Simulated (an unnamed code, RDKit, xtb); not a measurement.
# Isomers of C7H7FS, a sample narrowed down

A sample of isomers of C7H7FS is drawn. Aim: find which of them has the lowest free energy at 298.15 K, then its properties. The sample is small against all isomers, and the most stable one of this formula need not be in it.

Plan: many cheap relaxations first (GFN2-xTB), then density-functional screening, relaxation at PBE-D3(BJ)/def2-SVP, vibrations (at GFN2-xTB) and a final energy. The numbers are computed, not measured.

### Step 1. Drawing up candidates

Isomers were taken from a list of plausible structures; this is a sample, not all of them. That gives 14 candidates.

| label | SMILES | spin |
| --- | --- | --- |
| c010 | C#CC(=S)[C@H]1C[C@@H](F)C1 | singlet |
| c108 | Cc1cc(S)ccc1F | singlet |
| c173 | CC#C[C@@H]1C=CS[C@@H]1F | singlet |
| c220 | CC(=S)[C@@H]1C=CC=C1F | singlet |
| c269 | C#C[C@H](F)C(=C=S)CC | singlet |
| c448 | C#C[C@@H](C=C)[C@]1(F)CS1 | singlet |
| c455 | C#CC(=S)[C@@H]1CC[C@@H]1F | singlet |
| c583 | C#C[C@@H]1C[C@]1(F)C(C)=S | singlet |
| c599 | FCC#C[C@@H]1C=CSC1 | singlet |
| c612 | Fc1csc(C2CC2)c1 | singlet |
| c674 | FCc1cccc(S)c1 | singlet |
| c914 | C#CC1=C(F)SCCC1 | singlet |
| c916 | Fc1cc2c(s1)CCC2 | singlet |
| c932 | C#CC1=CS[C@H](F)CC1 | singlet |

Candidates are built by distance geometry, with a force field where one applies, in up to four conformers (letters a to d).

Q: Predict the outcome of this search (final energies at CCSD(T)/def2-SVP + MP2/def2-TZVPP - MP2/def2-SVP).

| quantity | value |
| --- | --- |
| lowest structure found | Cc1cc(S)ccc1F, singlet |
| next finalist | FCc1cccc(S)c1, singlet, 4.0 kcal/mol higher in G |
| share at equilibrium, among the finalists | 99.9 % |

`Cc1cc(S)ccc1F` comes out lowest. Among the finalists first place is clear (4.0 kcal/mol); structures outside the list aren't covered. GFN2-xTB, r2SCAN-D4/def2-SVP, PBE-D3(BJ)/def2-SVP, HF/def2-SVP and MP2/def2-SVP already put its bonding pattern lowest among the structures in one piece; HF/STO-3G favours the singlet Fc1cc2c(s1)CCC2. Lowest found is not proven lowest: the search is finite, and each finalist counts with one conformer. Only 14 drawn patterns were tried, so whole families of isomers are missing, and the result ranks this sample alone.
